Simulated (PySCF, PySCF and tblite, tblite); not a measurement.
# C₅H₁₀Br₂: telling isomers apart by computed NMR

Can the signals of one isomer of C₅H₁₀Br₂ be assigned among several candidates?

Computed with tblite 0.8.0 (tight binding) and PySCF 2.14.0 (DFT, with response routines of our own); each step states its level. Atoms count from 0 throughout.

## 1. The starting structure

17 atoms, charge 0, multiplicity 1; geometry from: MMFF94s geometry. This is the first candidate.

Bonds of the start (Å): C0–C1 1.50, C0–H7 1.10, C0–H8 1.09, C0–H9 1.09, C1–Br2 1.97, C1–C3 1.54, C1–H10 1.10, C3–C4 1.52, C3–H11 1.11, C3–H12 1.08, C4–Br6 1.95, C4–C5 1.53, C4–H13 1.09, C5–H14 1.10, C5–H15 1.10, C5–H16 1.09.

## 2. GFN2-xTB relaxation, isomer A, conformer 1

What the job is given:

```
{"job": {"xc": "GFN2-xTB", "basis": "xTB", "kind": "relax"}, "charge": 0, "multiplicity": 1}
C     -2.143700     0.409500     0.057800
C     -1.245000    -0.665100     0.606800
Br    -2.117400    -2.411000     0.337200
C      0.140000    -0.727800    -0.056700
C      0.987200     0.530900     0.093700
C      2.272600     0.428300    -0.721000
Br     1.473300     0.831700     1.958000
H     -3.150900     0.350000     0.495100
H     -1.764400     1.407600     0.290900
H     -2.258300     0.329700    -1.024800
H     -1.165500    -0.581400     1.702100
H      0.693500    -1.593800     0.361400
H      0.001800    -0.947400    -1.107900
H      0.442400     1.423600    -0.228700
H      2.882100     1.343000    -0.609300
H      2.886100    -0.420500    -0.383900
H      2.059200     0.304800    -1.780500
```

Started as:

```console
$ OMP_NUM_THREADS=1 python ens_run.py task.json out
```

The driver reads the study from task.json and runs its stages one after another.

The program printed:

```text
step      E/eV     max force
  0    -652.61441    0.782
  1    -652.64212    0.357
  2    -652.64740    0.160
  3    -652.65082    0.110
  4    -652.65252    0.140
  5    -652.65451    0.145
  6    -652.65584    0.098
  7    -652.65682    0.074
  8    -652.65754    0.079
  9    -652.65828    0.096
 10    -652.65897    0.073
 11    -652.65954    0.055
 12    -652.66005    0.054
 13    -652.66057    0.068
 14    -652.66104    0.060
 15    -652.66139    0.036
 16    -652.66139    0.036
 17    -652.66154    0.034
 18    -652.66187    0.031
 19    -652.66196    0.031
 20    -652.66225    0.032
 21    -652.66246    0.038
 22    -652.66268    0.042
 23    -652.66284    0.042
 24    -652.66300    0.035
 25    -652.66318    0.029
 26    -652.66339    0.038
 27    -652.66358    0.034
 28    -652.66374    0.026
 29    -652.66391    0.033
 30    -652.66414    0.041
 31    -652.66441    0.052
 32    -652.66463    0.040
 33    -652.66476    0.025
 34    -652.66484    0.023
 35    -652.66493    0.025
 36    -652.66502    0.025
 37    -652.66508    0.019
 38    -652.66513    0.016
 39    -652.66519    0.022
 40    -652.66528    0.033
 41    -652.66537    0.031
 42    -652.66545    0.022
 43    -652.66552    0.022
 44    -652.66560    0.020
 45    -652.66568    0.028
 46    -652.66575    0.024
 47    -652.66581    0.021
 48    -652.66588    0.020
 49    -652.66597    0.027
 50    -652.66608    0.034
 51    -652.66619    0.026
 52    -652.66627    0.018
 53    -652.66634    0.019
 54    -652.66640    0.020
 55    -652.66645    0.019
 56    -652.66648    0.013
 57    -652.66651    0.015
 58    -652.66653    0.012
 59    -652.66656    0.015
 60    -652.66659    0.013
 61    -652.66661    0.013
 62    -652.66663    0.012
 63    -652.66665    0.013
 64    -652.66668    0.015
 65    -652.66670    0.017
 66    -652.66674    0.017
 67    -652.66676    0.014
 68    -652.66679    0.014
 69    -652.66682    0.016
 70    -652.66686    0.024
 71    -652.66690    0.023
 72    -652.66695    0.014
 73    -652.66698    0.016
 74    -652.66702    0.019
 75    -652.66706    0.024
 76    -652.66710    0.017
 77    -652.66713    0.013
 78    -652.66715    0.012
 79    -652.66717    0.017
 80    -652.66719    0.016
 81    -652.66721    0.013
 82    -652.66723    0.012
 83    -652.66724    0.009
 84    -652.66726    0.012
 85    -652.66727    0.010
 86    -652.66729    0.014
 87    -652.66731    0.011
 88    -652.66732    0.009
 89    -652.66734    0.008
 90    -652.66735    0.009
 91    -652.66736    0.007
 92    -652.66737    0.006
 93    -652.66738    0.007
 94    -652.66739    0.010
 95    -652.66740    0.012
 96    -652.66741    0.008
 97    -652.66743    0.008
 98    -652.66743    0.009
 99    -652.66745    0.012
100    -652.66746    0.014
101    -652.66749    0.014
102    -652.66751    0.014
103    -652.66753    0.010
104    -652.66754    0.008
105    -652.66755    0.007
106    -652.66756    0.008
107    -652.66758    0.007
108    -652.66759    0.009
109    -652.66760    0.009
110    -652.66761    0.007
111    -652.66761    0.004
```

The energy fell by 0.053 eV, and the atoms moved 0.11 Å (root mean square).

**GFN2-xTB relaxation, isomer A, conformer 2**

What the job is given:

```
{"job": {"xc": "GFN2-xTB", "basis": "xTB", "kind": "relax"}, "charge": 0, "multiplicity": 1}
C     -2.017100     0.742500     0.622000
C     -1.463100    -0.505500    -0.023300
Br    -1.840200    -0.476800    -1.935000
C      0.038000    -0.762300     0.195300
C      0.991600     0.368500    -0.172300
C      2.356300    -0.159400    -0.596000
Br     1.277100     1.563300     1.357200
H     -1.824900     0.761500     1.704300
H     -1.608200     1.655200     0.183000
H     -3.116800     0.789200     0.492400
H     -2.021400    -1.380700     0.348500
H      0.187200    -1.054100     1.256000
H      0.298600    -1.662300    -0.367700
H      0.595100     1.006100    -0.975300
H      2.818000    -0.747500     0.204000
H      2.273800    -0.789500    -1.471600
H      3.048900     0.663800    -0.831300
```

The program printed:

```text
step      E/eV     max force
  0    -652.57252    0.785
  1    -652.60321    0.383
  2    -652.61141    0.162
  3    -652.61563    0.132
  4    -652.61804    0.161
  5    -652.62040    0.167
  6    -652.62220    0.099
  7    -652.62351    0.082
  8    -652.62465    0.095
  9    -652.62598    0.131
 10    -652.62746    0.103
 11    -652.62886    0.081
 12    -652.63014    0.080
 13    -652.63132    0.110
 14    -652.63228    0.098
 15    -652.63296    0.057
 16    -652.63344    0.050
 17    -652.63381    0.043
 18    -652.63408    0.036
 19    -652.63408    0.036
 20    -652.63418    0.028
 21    -652.63439    0.032
 22    -652.63449    0.046
 23    -652.63469    0.052
 24    -652.63485    0.034
 25    -652.63499    0.025
 26    -652.63511    0.029
 27    -652.63523    0.035
 28    -652.63533    0.029
 29    -652.63540    0.018
 30    -652.63546    0.017
 31    -652.63553    0.027
 32    -652.63561    0.032
 33    -652.63568    0.021
 34    -652.63574    0.020
 35    -652.63580    0.022
 36    -652.63587    0.035
 37    -652.63597    0.041
 38    -652.63607    0.030
 39    -652.63615    0.018
 40    -652.63620    0.016
 41    -652.63625    0.017
 42    -652.63629    0.017
 43    -652.63634    0.016
 44    -652.63640    0.021
 45    -652.63647    0.020
 46    -652.63653    0.017
 47    -652.63656    0.012
 48    -652.63658    0.011
 49    -652.63659    0.011
 50    -652.63662    0.016
 51    -652.63665    0.015
 52    -652.63667    0.013
 53    -652.63670    0.012
 54    -652.63672    0.013
 55    -652.63675    0.012
 56    -652.63677    0.011
 57    -652.63679    0.008
 58    -652.63680    0.006
 59    -652.63680    0.007
 60    -652.63681    0.007
 61    -652.63682    0.007
 62    -652.63682    0.005
 63    -652.63682    0.004
```

The energy fell by 0.064 eV, and the atoms moved 0.07 Å (root mean square).

## 3. GFN2-xTB relaxation, isomer A, conformer 3

What the job is given:

```
{"job": {"xc": "GFN2-xTB", "basis": "xTB", "kind": "relax"}, "charge": 0, "multiplicity": 1}
C     -1.723600     0.487900     0.770900
C     -1.081800    -0.655100     0.016400
Br    -2.511400    -1.711100    -0.821700
C     -0.087700    -0.252300    -1.084600
C      1.221500     0.405900    -0.634700
C      1.862800    -0.171300     0.602700
Br     0.988000     2.340300    -0.419600
H     -1.003100     1.026300     1.400800
H     -2.183600     1.206500     0.083700
H     -2.526400     0.129700     1.445500
H     -0.626100    -1.365100     0.729100
H      0.196000    -1.181800    -1.606400
H     -0.599200     0.362500    -1.816900
H      1.938400     0.339200    -1.476000
H      2.014500    -1.241300     0.499600
H      2.846800     0.284300     0.794500
H      1.267700     0.007300     1.506700
```

The program printed:

```text
step      E/eV     max force
  0    -652.52998    0.783
  1    -652.56004    0.315
  2    -652.56589    0.169
  3    -652.57037    0.132
  4    -652.57263    0.155
  5    -652.57508    0.146
  6    -652.57642    0.108
  7    -652.57731    0.084
  8    -652.57801    0.082
  9    -652.57874    0.092
 10    -652.57941    0.070
 11    -652.58003    0.073
 12    -652.58069    0.064
 13    -652.58145    0.100
 14    -652.58221    0.092
 15    -652.58281    0.060
 16    -652.58326    0.055
 17    -652.58364    0.045
 18    -652.58397    0.049
 19    -652.58425    0.037
 20    -652.58425    0.037
 21    -652.58436    0.032
 22    -652.58459    0.030
 23    -652.58465    0.033
 24    -652.58483    0.024
 25    -652.58492    0.026
 26    -652.58500    0.020
 27    -652.58506    0.018
 28    -652.58512    0.015
 29    -652.58518    0.019
 30    -652.58524    0.021
 31    -652.58532    0.029
 32    -652.58539    0.032
 33    -652.58548    0.028
 34    -652.58558    0.030
 35    -652.58572    0.032
 36    -652.58585    0.031
 37    -652.58596    0.029
 38    -652.58606    0.025
 39    -652.58617    0.026
 40    -652.58628    0.030
 41    -652.58635    0.021
 42    -652.58639    0.017
 43    -652.58642    0.014
 44    -652.58646    0.022
 45    -652.58652    0.026
 46    -652.58658    0.022
 47    -652.58664    0.021
 48    -652.58671    0.022
 49    -652.58679    0.026
 50    -652.58687    0.026
 51    -652.58693    0.015
 52    -652.58697    0.011
 53    -652.58699    0.011
 54    -652.58701    0.014
 55    -652.58703    0.016
 56    -652.58705    0.009
 57    -652.58706    0.008
 58    -652.58707    0.007
 59    -652.58708    0.008
 60    -652.58709    0.008
 61    -652.58710    0.007
 62    -652.58711    0.008
 63    -652.58712    0.009
 64    -652.58713    0.009
 65    -652.58714    0.007
 66    -652.58715    0.006
 67    -652.58715    0.006
 68    -652.58716    0.008
 69    -652.58717    0.008
 70    -652.58717    0.005
 71    -652.58718    0.005
 72    -652.58718    0.005
 73    -652.58719    0.006
 74    -652.58719    0.005
 75    -652.58720    0.005
 76    -652.58720    0.005
 77    -652.58721    0.006
 78    -652.58721    0.007
 79    -652.58722    0.005
 80    -652.58723    0.005
 81    -652.58723    0.005
 82    -652.58723    0.005
 83    -652.58724    0.004
 84    -652.58724    0.004
 85    -652.58725    0.006
 86    -652.58725    0.007
 87    -652.58725    0.005
 88    -652.58726    0.003
```

Relaxing gained 0.057 eV and moved the atoms by 0.08 Å on average (rms).

## 4. Shieldings, isomer A, conformer 1: PBE0/pcSseg-1

What the job is given:

```
{"job": {"xc": "PBE0", "basis": "pcSseg-1", "kind": "nmr", "pop": true}, "charge": 0, "multiplicity": 1}
C     -2.140560     0.425648     0.123026
C     -1.215150    -0.675506     0.601435
Br    -2.102173    -2.425210     0.323228
C      0.125276    -0.729114    -0.122239
C      0.959553     0.538217     0.003326
C      2.305840     0.399523    -0.681362
Br     1.260487     0.964168     1.915773
H     -3.122547     0.320279     0.579512
H     -1.743740     1.398573     0.407847
H     -2.257630     0.391278    -0.959116
H     -1.069609    -0.612961     1.682060
H      0.702489    -1.575260     0.262044
H     -0.050881    -0.903554    -1.188688
H      0.420870     1.403500    -0.386990
H      2.891757     1.309253    -0.567310
H      2.869617    -0.429945    -0.258264
H      2.159403     0.213141    -1.744191
```

The program printed:

```text
coarse grid: 65288 points
cycle   1  E = -5343.4207322065  dE = -1.901e+00  |g| = 1.000e+00  |ddm| = 3.670e+00
cycle   2  E = -5343.4324816749  dE = -1.175e-02  |g| = 5.458e-01  |ddm| = 5.972e-01
cycle   3  E = -5343.4637683964  dE = -3.129e-02  |g| = 1.543e-01  |ddm| = 3.717e-01
cycle   4  E = -5343.4686477564  dE = -4.879e-03  |g| = 4.030e-02  |ddm| = 1.343e-01
cycle   5  E = -5343.4689386731  dE = -2.909e-04  |g| = 1.115e-02  |ddm| = 4.107e-02
cycle   6  E = -5343.4689723321  dE = -3.366e-05  |g| = 1.324e-03  |ddm| = 1.410e-02
cycle   7  E = -5343.4689727620  dE = -4.299e-07  |g| = 4.070e-04  |ddm| = 1.842e-03
final grid: 135912 points
cycle   8  E = -5343.4688121040  dE = -1.108e-07  |g| = 4.603e-04  |ddm| = 2.684e-03
cycle   9  E = -5343.4688120940  dE =  1.004e-08  |g| = 5.243e-04  |ddm| = 9.683e-04
cycle  10  E = -5343.4688121406  dE = -4.668e-08  |g| = 7.381e-05  |ddm| = 4.973e-04
cycle  11  E = -5343.4688121418  dE = -1.172e-09  |g| = 9.621e-06  |ddm| = 7.210e-05
cycle  12  E = -5343.4688121418  dE = -3.001e-11  |g| = 2.882e-06  |ddm| = 1.517e-05
converged SCF energy = -5343.4688121418

GIAO shielding tensors (ppm)
atom      isotropic    diamagn.    paramagn.     s11        s22        s33       span
  0 C      161.125     246.887     -85.763    146.584    153.092    183.698     37.114
  1 C      125.387     243.292    -117.906     88.348    121.326    166.486     78.138
  2 Br    2075.573    3122.474   -1046.901   1415.538   1814.544   2996.638   1581.100
  3 C      130.884     247.936    -117.052    106.383    125.094    161.175     54.792
  4 C      124.304     245.687    -121.383     86.828    123.182    162.900     76.072
  5 C      157.007     244.987     -87.980    134.476    150.255    186.290     51.814
  6 Br    2182.277    3123.497    -941.220   1755.912   1804.620   2986.298   1230.386
  7 H       29.818      28.313       1.505     24.543     28.353     36.558     12.016
  8 H       29.970      29.961       0.009     23.719     30.169     36.022     12.303
  9 H       30.475      29.499       0.976     27.392     28.067     35.966      8.573
 10 H       27.034      29.577      -2.542     20.691     25.834     34.578     13.887
 11 H       29.327      31.177      -1.851     23.916     31.496     32.568      8.651
 12 H       29.705      31.455      -1.750     24.368     31.317     33.431      9.063
 13 H       27.731      31.408      -3.677     24.531     26.130     32.531      8.000
 14 H       29.732      28.141       1.591     24.515     27.854     36.829     12.314
 15 H       30.039      28.882       1.157     26.677     28.054     35.386      8.709
 16 H       30.272      28.714       1.558     25.029     27.649     38.138     13.108
```

Run time: 48 s. Hardware: 1 thread of INTEL XEON PLATINUM 8581C at 2.10GHz, shared host; peak memory 1.3 GiB.

Key values: HOMO -7.75 eV, LUMO -0.19 eV; dipole 2.45 D.

Orbitals, density, ELF and potential are computed afterwards from the orbital file.

Frontier orbitals at PBE0/pcSseg-1, with the share of their density that lies nearest to each atom:

```tsv
orbital	energy (eV)	lies on
HOMO	-7.75	Br2 64 %; Br6 21 %
LUMO	-0.19	Br6 44 %; C4 31 %
```

ELF in a plane through or near 9 of the atoms.

Values, 10 rows by 14 columns:
```
0.00 0.00 0.00 0.00 0.00 0.00 0.00 0.00 0.00 0.00 0.00 0.00 0.00 0.00
0.00 0.00 0.00 0.00 0.00 0.00 0.00 0.00 0.34 0.60 0.34 0.08 0.01 0.00
0.00 0.00 0.00 0.00 0.00 0.01 0.27 0.02 0.60 0.82 0.45 0.58 0.18 0.00
0.00 0.00 0.05 0.76 0.45 0.07 0.94 0.69 0.13 0.26 0.34 0.87 0.49 0.00
0.00 0.00 0.20 0.93 0.89 0.13 0.50 0.35 0.80 0.63 0.24 0.19 0.04 0.00
0.00 0.01 0.56 0.90 0.28 0.73 0.54 0.33 0.47 0.71 0.89 0.94 0.12 0.00
0.00 0.01 0.98 1.00 0.54 0.59 0.98 0.27 0.78 0.74 0.94 0.99 0.34 0.00
0.00 0.00 0.03 0.30 0.01 0.08 0.61 0.02 0.97 0.98 0.08 0.06 0.00 0.00
0.00 0.00 0.00 0.00 0.00 0.00 0.00 0.00 0.01 0.03 0.00 0.00 0.00 0.00
0.00 0.00 0.00 0.00 0.00 0.00 0.00 0.00 0.00 0.00 0.00 0.00 0.00 0.00
```
The map spans 11.4 Å across and 9.4 Å up, centred on the molecule. Atoms in the plane (x, y in Å): C0 (2.0, -0.7), Br2 (2.5, 2.1), C3 (0.0, 0.7), C4 (-1.0, -0.4), C5 (-2.4, 0.0), H7 (3.1, -0.8), H8 (1.6, -1.6), H13 (-0.7, -1.3), H14 (-3.1, -0.9).

log10 of the density (e/Å³) in the same plane.

Ten even steps from '0' (-4.0) to '9' (2.5):
```
0000000000000000011111100000
0000000000000001122222110000
0000000000000112334443321000
0000000000112223345554432100
0000000111223333456665443200
0000112222344444457986543210
0001233433345554456876543210
0012345554456665556655443200
0012345665556886665554432100
0012345666566666666544332100
0013456676676555566665442100
0013456665666544567666542100
0012445555566544566665442100
0012334433455444566544332000
0001222222344333455433221000
0000001111222222333321100000
0000000000011111122110000000
0000000000000000000000000000
0000000000000000000000000000
0000000000000000000000000000
```
The map spans 11.4 Å across and 9.4 Å up, centred on the molecule. Atoms in the plane (x, y in Å): C0 (2.0, -0.7), Br2 (2.5, 2.1), C3 (0.0, 0.7), C4 (-1.0, -0.4), C5 (-2.4, 0.0), H7 (3.1, -0.8), H8 (1.6, -1.6), H13 (-0.7, -1.3), H14 (-3.1, -0.9).

On the surface of density 0.002 e/bohr³ the electrostatic potential runs from -0.72 V near Br2 to 1.10 V near H13.

## 5. Shieldings, isomer A, conformer 2: PBE0/pcSseg-1

What the job is given:

```
{"job": {"xc": "PBE0", "basis": "pcSseg-1", "kind": "nmr", "pop": false}, "charge": 0, "multiplicity": 1}
C     -2.002787     0.732877     0.653828
C     -1.446533    -0.505414    -0.018049
Br    -1.758333    -0.378248    -1.976401
C      0.034617    -0.773613     0.226557
C      0.976561     0.349576    -0.199075
C      2.346583    -0.168593    -0.593964
Br     1.210415     1.652382     1.278555
H     -1.817667     0.682188     1.725772
H     -1.544697     1.640147     0.267103
H     -3.076549     0.801006     0.490047
H     -2.018035    -1.387069     0.282935
H      0.170860    -0.993048     1.289432
H      0.314046    -1.674129    -0.329005
H      0.544773     0.931386    -1.016443
H      2.787259    -0.748495     0.215383
H      2.256696    -0.804301    -1.473673
H      3.015792     0.655377    -0.832914
```

The program printed:

```text
coarse grid: 65288 points
cycle   1  E = -5343.4177299587  dE = -1.903e+00  |g| = 1.001e+00  |ddm| = 3.660e+00
cycle   2  E = -5343.4292504154  dE = -1.152e-02  |g| = 5.481e-01  |ddm| = 5.894e-01
cycle   3  E = -5343.4610847990  dE = -3.183e-02  |g| = 1.536e-01  |ddm| = 3.733e-01
cycle   4  E = -5343.4659237090  dE = -4.839e-03  |g| = 3.676e-02  |ddm| = 1.301e-01
cycle   5  E = -5343.4661622314  dE = -2.385e-04  |g| = 1.047e-02  |ddm| = 3.452e-02
cycle   6  E = -5343.4661914685  dE = -2.924e-05  |g| = 1.291e-03  |ddm| = 1.263e-02
cycle   7  E = -5343.4661918908  dE = -4.222e-07  |g| = 4.147e-04  |ddm| = 1.790e-03
final grid: 135912 points
cycle   8  E = -5343.4661484668  dE = -4.237e-08  |g| = 4.902e-04  |ddm| = 1.995e-03
cycle   9  E = -5343.4661484290  dE =  3.771e-08  |g| = 6.204e-04  |ddm| = 9.912e-04
cycle  10  E = -5343.4661485158  dE = -8.673e-08  |g| = 9.242e-05  |ddm| = 5.733e-04
cycle  11  E = -5343.4661485175  dE = -1.677e-09  |g| = 5.193e-06  |ddm| = 8.859e-05
cycle  12  E = -5343.4661485175  dE = -8.185e-12  |g| = 2.801e-06  |ddm| = 9.645e-06
converged SCF energy = -5343.4661485175

GIAO shielding tensors (ppm)
atom      isotropic    diamagn.    paramagn.     s11        s22        s33       span
  0 C      157.734     246.285     -88.551    140.257    152.907    180.038     39.782
  1 C      120.874     244.574    -123.700     84.936    117.932    159.754     74.817
  2 Br    2133.199    3123.642    -990.442   1478.402   1933.699   2987.497   1509.095
  3 C      131.624     247.228    -115.604    121.738    130.660    142.474     20.737
  4 C      128.252     244.649    -116.398     94.088    125.069    165.597     71.509
  5 C      155.293     245.055     -89.762    126.540    155.866    183.472     56.933
  6 Br    2025.170    3123.463   -1098.293   1463.488   1690.580   2921.443   1457.955
  7 H       30.124      29.164       0.960     24.553     28.991     36.830     12.277
  8 H       29.376      29.190       0.186     25.451     30.384     32.292      6.841
  9 H       29.820      28.134       1.686     24.669     28.359     36.433     11.764
 10 H       27.092      29.890      -2.798     22.049     25.980     33.248     11.199
 11 H       29.258      31.012      -1.754     25.022     29.930     32.821      7.799
 12 H       29.398      31.532      -2.134     24.164     30.666     33.364      9.200
 13 H       26.975      30.033      -3.058     22.614     24.496     33.815     11.201
 14 H       29.900      28.821       1.080     26.500     27.732     35.468      8.968
 15 H       30.287      28.661       1.625     24.768     28.306     37.786     13.018
 16 H       29.839      28.252       1.588     24.718     28.183     36.617     11.898
```

Wall time 37 s (1 thread of INTEL XEON PLATINUM 8581C at 2.10GHz, shared host); peak memory 1.2 GiB.

This run: HOMO -7.81 eV, LUMO -0.18 eV; dipole 1.60 D.

(Continued in part 2 of 4.)

Hardware used for the timed runs behind this: one thread of Intel Xeon Platinum 8581C. The machines were shared with other jobs.
